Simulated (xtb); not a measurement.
**C12H12 (1,8-dimethylnaphthalene) at 3 levels**

Aim: a comparison of 3 runs (GFN-FF, GFN2-xTB, GFN1-xTB) of C12H12 (1,8-dimethylnaphthalene). 

The calculation is run with xtb 6.7.1 later snapshot.

2 further runs of the same task are left out: 1 that didn't finish, 1 set aside as unsound or not needed.

## Step 1: The structure to begin with

The species is C12H12 (24 atoms), meant as a singlet with charge 0. As SMILES, `Cc1cccc2cccc(C)c12`. Geometry: relaxed at GFN2-xTB.

Some bond lengths: C1–C2 1.503 Å, C2–C3 1.375 Å, C3–C4 1.397 Å, C4–C5 1.362 Å, C5–C6 1.410 Å, C6–C7 1.410 Å, C7–C8 1.362 Å, C8–C9 1.397 Å, C9–C10 1.375 Å, C10–C11 1.503 Å, C2–C12 1.430 Å, C6–C12 1.430 Å, C10–C12 1.429 Å, C1–H13 1.087 Å, C1–H14 1.088 Å, C1–H15 1.087 Å. Some angles: C1–C2–C3 115.9°, C1–C2–C12 124.5°, C3–C2–C12 119.6°, C2–C3–C4 122.9°, C3–C4–C5 119.0°, C4–C5–C6 120.7°, C5–C6–C7 118.2°, C5–C6–C12 120.9°, C7–C6–C12 120.9°, C6–C7–C8 120.7°.

## Step 2: Energy and gradient at GFN-FF (run 1)

input.inp reads:

```
$chrg 0
$spin 0
$end
```

geom.xyz reads:

```xyz
24
C12H12
C      0.22118    -2.06296    -1.44900
C     -0.37377    -1.31255    -0.29114
C     -1.28301    -2.00775     0.47117
C     -1.88992    -1.46709     1.60764
C     -1.55477    -0.20630     1.99815
C     -0.63140     0.55574     1.25307
C     -0.31410     1.85127     1.71064
C      0.56320     2.63470     1.02442
C      1.12520     2.14669    -0.15806
C      0.84965     0.89368    -0.65314
C      1.49890     0.54906    -1.96370
C     -0.03304     0.02912     0.06567
H      1.30420    -2.11399    -1.37040
H     -0.15817    -3.08269    -1.45293
H     -0.03875    -1.61124    -2.40251
H     -1.53818    -3.01964     0.18815
H     -2.60205    -2.05537     2.16733
H     -1.98848     0.23467     2.88415
H     -0.78354     2.20535     2.61720
H      0.81808     3.62534     1.37102
H      1.79902     2.78994    -0.70699
H      2.19132    -0.28283    -1.86766
H      0.75619     0.30018    -2.71756
H      2.06226     1.40668    -2.32551
```

Command:

```bash
$ xtb geom.xyz --grad --gfnff --input input.inp > out.txt 2> xtb.err
```

The log of the run:

```text
* xtb version 6.7.1
[...]
         ::                     SUMMARY                     ::
         :::::::::::::::::::::::::::::::::::::::::::::::::::::
         :: total energy              -4.636570767035 Eh    ::
         :: gradient norm              0.024812533428 Eh/a0 ::
         ::.................................................::
         :: bond energy               -4.926692815710 Eh    ::
         :: angle energy               0.003434893593 Eh    ::
         :: torsion energy             0.002095568614 Eh    ::
         :: repulsion energy           0.315311271843 Eh    ::
         :: electrostat energy        -0.007811222702 Eh    ::
         :: dispersion energy         -0.018933980767 Eh    ::
         :: HB energy                 -0.000000313083 Eh    ::
         :: XB energy                  0.000000000000 Eh    ::
         :: bonded atm energy         -0.003974168822 Eh    ::
         :: external energy            0.000000000000 Eh    ::
         :: add. restraining           0.000000000000 Eh    ::
         :: total charge              -0.000000000000 e     ::
[...]
molecular dipole:
                 x           y           z       tot (Debye)
 q only:        0.085      -0.075      -0.170       0.519
           -------------------------------------------------
          | TOTAL ENERGY               -4.636570767035 Eh   |
          | GRADIENT NORM               0.024812533428 Eh/α |
           -------------------------------------------------
########################################################################
[WARNING] Runtime exception occurred
-1- gfnff_setup: Could not read topology file.
########################################################################
[...]
```

Standard error:

```text
normal termination of xtb
```

Run time: 0.022 s. Hardware: 1 thread of Arm Neoverse N1, shared host.

## Step 3: Energy and forces at GFN2-xTB (run 2)

.CHRG reads:

```
0
```

.UHF reads:

```
0
```

geom.xyz reads:

```xyz
24

C      0.221180    -2.062960    -1.449000
C     -0.373770    -1.312550    -0.291140
C     -1.283010    -2.007750     0.471170
C     -1.889920    -1.467090     1.607640
C     -1.554770    -0.206300     1.998150
C     -0.631400     0.555740     1.253070
C     -0.314100     1.851270     1.710640
C      0.563200     2.634700     1.024420
C      1.125200     2.146690    -0.158060
C      0.849650     0.893680    -0.653140
C      1.498900     0.549060    -1.963700
C     -0.033040     0.029120     0.065670
H      1.304200    -2.113990    -1.370400
H     -0.158170    -3.082690    -1.452930
H     -0.038750    -1.611240    -2.402510
H     -1.538180    -3.019640     0.188150
H     -2.602050    -2.055370     2.167330
H     -1.988480     0.234670     2.884150
H     -0.783540     2.205350     2.617200
H      0.818080     3.625340     1.371020
H      1.799020     2.789940    -0.706990
H      2.191320    -0.282830    -1.867660
H      0.756190     0.300180    -2.717560
H      2.062260     1.406680    -2.325510
```

Command:

```bash
$ xtb --grad --json --gfn 2 -P 1 -- geom.xyz > out.txt 2> xtb.err
```

The log of the run:

```text
* xtb version 6.7.1
[...]
          :  # basis functions                  60          :
[...]
          :  # electrons                        60          :
[...]
          :  Hamiltonian                  GFN2-xTB          :
[...]
          :  net charge                          0          :
          :  unpaired electrons                  0          :
[...]
   *** convergence criteria satisfied after 10 iterations ***
[...]
         ::                     SUMMARY                     ::
         :::::::::::::::::::::::::::::::::::::::::::::::::::::
         :: total energy             -31.804920029325 Eh    ::
         :: gradient norm              0.000400124609 Eh/a0 ::
         :: HOMO-LUMO gap              3.117291523718 eV    ::
         ::.................................................::
         :: SCC energy               -32.404918262627 Eh    ::
         :: -> isotropic ES            0.003329998243 Eh    ::
         :: -> anisotropic ES          0.006043362706 Eh    ::
         :: -> anisotropic XC          0.019577225404 Eh    ::
         :: -> dispersion             -0.023256611330 Eh    ::
         :: repulsion energy           0.599998233303 Eh    ::
         :: add. restraining           0.000000000000 Eh    ::
         :: total charge              -0.000000000000 e     ::
         :::::::::::::::::::::::::::::::::::::::::::::::::::::
[...]
        30        2.0000           -0.3632397              -9.8843 (HOMO)
        31                         -0.2486814              -6.7670 (LUMO)
[...]
     #   Z          covCN         q      C6AA      α(0)
     1   6          3.762    -0.108    22.615     6.779
     2   6          2.959     0.012    27.736     8.638
     3   6          2.930    -0.044    29.091     8.845
     4   6          2.912    -0.033    28.824     8.804
     5   6          2.927    -0.041    29.013     8.833
     6   6          2.989     0.009    27.798     8.649
     7   6          2.927    -0.041    29.013     8.833
     8   6          2.912    -0.033    28.824     8.804
     9   6          2.930    -0.044    29.091     8.845
    10   6          2.959     0.012    27.736     8.638
    11   6          3.762    -0.108    22.615     6.779
    12   6          2.977    -0.001    28.053     8.688
    13   1          0.925     0.046     2.373     2.409
    14   1          0.925     0.038     2.473     2.459
[...]
molecular dipole:
                 x           y           z       tot (Debye)
 q only:        0.177      -0.156      -0.351
   full:        0.177      -0.156      -0.351       1.075
molecular quadrupole (traceless):
[...]
          | TOTAL ENERGY              -31.804920029325 Eh   |
          | GRADIENT NORM               0.000400124609 Eh/α |
          | HOMO-LUMO GAP               3.117291523718 eV   |
           -------------------------------------------------
[...]
```

Standard error:

```text
normal termination of xtb
```

Run time: 0.064 s. Hardware: 1 thread of Arm Neoverse N1, shared host.

## Step 4: Energy and gradient at GFN1-xTB (run 3)

.CHRG is that of step 3.

.UHF is that of step 3.

struc.tmol reads:

```
$coord
      0.417969624245     -3.898429406058     -2.738213154583  c
     -0.706322933601     -2.480360024878     -0.550174863924  c
     -2.424537515156     -3.794097626717      0.890382258140  c
     -3.571431197453     -2.772398300177      3.037999306993  c
     -2.938089486784     -0.389850499510      3.775956255921  c
     -1.193173075089      1.050196396500      2.367959114985  c
     -0.593562975745      3.498393282736      3.232641097830  c
      1.064293753389      4.978861420552      1.935873236589  c
      2.126319835429      4.056656174473     -0.298690111258  c
      1.605605801788      1.688810443056     -1.234255721038  c
      2.832510488202      1.037573025987     -3.710855190928  c
     -0.062436551158      0.055028824749      0.124098314604  c
      2.464580811737     -3.994862130198     -2.589680681187  h
     -0.298897981132     -5.825439827123     -2.745639778253  h
     -0.073226887329     -3.044802321042     -4.540085911675  h
     -2.906738930377     -5.706292594965      0.355551970348  h
     -4.917161862582     -3.884086384772      4.095660121685  h
     -3.757682604296      0.443462029666      5.450253602339  h
     -1.480676007689      4.167507508943      4.945791213371  h
      1.545947148034      6.850899708651      2.590852311384  h
      3.399655092724      5.272222504138     -1.336017472849  h
      4.140994651415     -0.534471239828     -3.529365893919  h
      1.428991998181      0.567257988090     -5.135444127238  h
      3.897106597771      2.658239944989     -4.394577000078  h
$end
```

Command:

```bash
$ xtb struc.tmol --grad --gfn 1 --json > run.log
```

The log of the run:

```text
* xtb version 6.7.1
[...]
          :  # basis functions                  72          :
[...]
          :  # electrons                        60          :
[...]
          :  Hamiltonian                  GFN1-xTB          :
[...]
          :  net charge                          0          :
          :  unpaired electrons                  0          :
[...]
   *** convergence criteria satisfied after 10 iterations ***
[...]
         ::                     SUMMARY                     ::
         :::::::::::::::::::::::::::::::::::::::::::::::::::::
         :: total energy             -31.835064997584 Eh    ::
         :: gradient norm              0.011041017040 Eh/a0 ::
         :: HOMO-LUMO gap              3.101114155320 eV    ::
         ::.................................................::
         :: SCC energy               -32.396621262019 Eh    ::
         :: -> electrostatic           0.001229673264 Eh    ::
         :: repulsion energy           0.575506170762 Eh    ::
         :: dispersion energy         -0.013949906327 Eh    ::
         :: halogen bond corr.         0.000000000000 Eh    ::
         :: add. restraining           0.000000000000 Eh    ::
         :: total charge               0.000000000000 e     ::
         :::::::::::::::::::::::::::::::::::::::::::::::::::::
[...]
        30        2.0000           -0.4015823             -10.9276 (HOMO)
        31                         -0.2876185              -7.8265 (LUMO)
[...]
     #   Z sym  total        # sym  WBO       # sym  WBO       # sym  WBO
 ---------------------------------------------------------------------------
     1   6      3.996 --     2      1.023    14      0.981    13      0.970
                            15      0.969
     2   6      3.988 --     3      1.525    12      1.260     1      1.023
                             5      0.115
     3   6      3.995 --     2      1.525     4      1.329    16      0.970
     4   6      3.996 --     5      1.553     3      1.329    17      0.973
     5   6      3.995 --     4      1.553     6      1.280    18      0.971
                             2      0.115
     6   6      3.991 --     5      1.280     7      1.280    12      1.260
     7   6      3.995 --     8      1.553     6      1.280    19      0.971
                            10      0.115
     8   6      3.996 --     7      1.553     9      1.329    20      0.973
     9   6      3.995 --    10      1.525     8      1.329    21      0.970
[...]
          | TOTAL ENERGY              -31.835064997584 Eh   |
          | GRADIENT NORM               0.011041017040 Eh/α |
          | HOMO-LUMO GAP               3.101114155320 eV   |
           -------------------------------------------------
[...]
```

Standard error:

```text
normal termination of xtb
```

It took 0.078 s on 1 thread of Arm Neoverse N1, shared host.

## Step 5: Overview of the runs

```tsv
run	level	energy (Eh)	dipole moment (D)	dispersion energy (kJ/mol)	largest force (eV/Å)	wall time
1	GFN-FF	-4.636571	0.52	-49.71	0.474	0.022 s
2	GFN2-xTB	-31.804920	1.07	-61.06	0.009	0.064 s
3	GFN1-xTB	-31.835065	0.82	-36.63	0.157	0.078 s
```

## Step 6: What came out

| quantity | value |
| --- | --- |
| run 3: total energy | -31.83506 Eh |
| run 3: dipole moment | 0.82 D |
| run 3: HOMO energy | -10.93 eV |
| run 3: LUMO energy | -7.83 eV |
| run 3: HOMO–LUMO gap | 3.10 eV |
| run 3: dispersion energy | -36.63 kJ/mol |
| run 3: largest force on an atom | 0.157 eV/Å |

The dipole moment (its size) runs from 0.52 D (GFN-FF) to 1.07 D (GFN2-xTB). Force-field and semi-empirical energies have zeros of their own, so their totals don't compare. All runs together took 0.16 s, the longest 0.078 s.
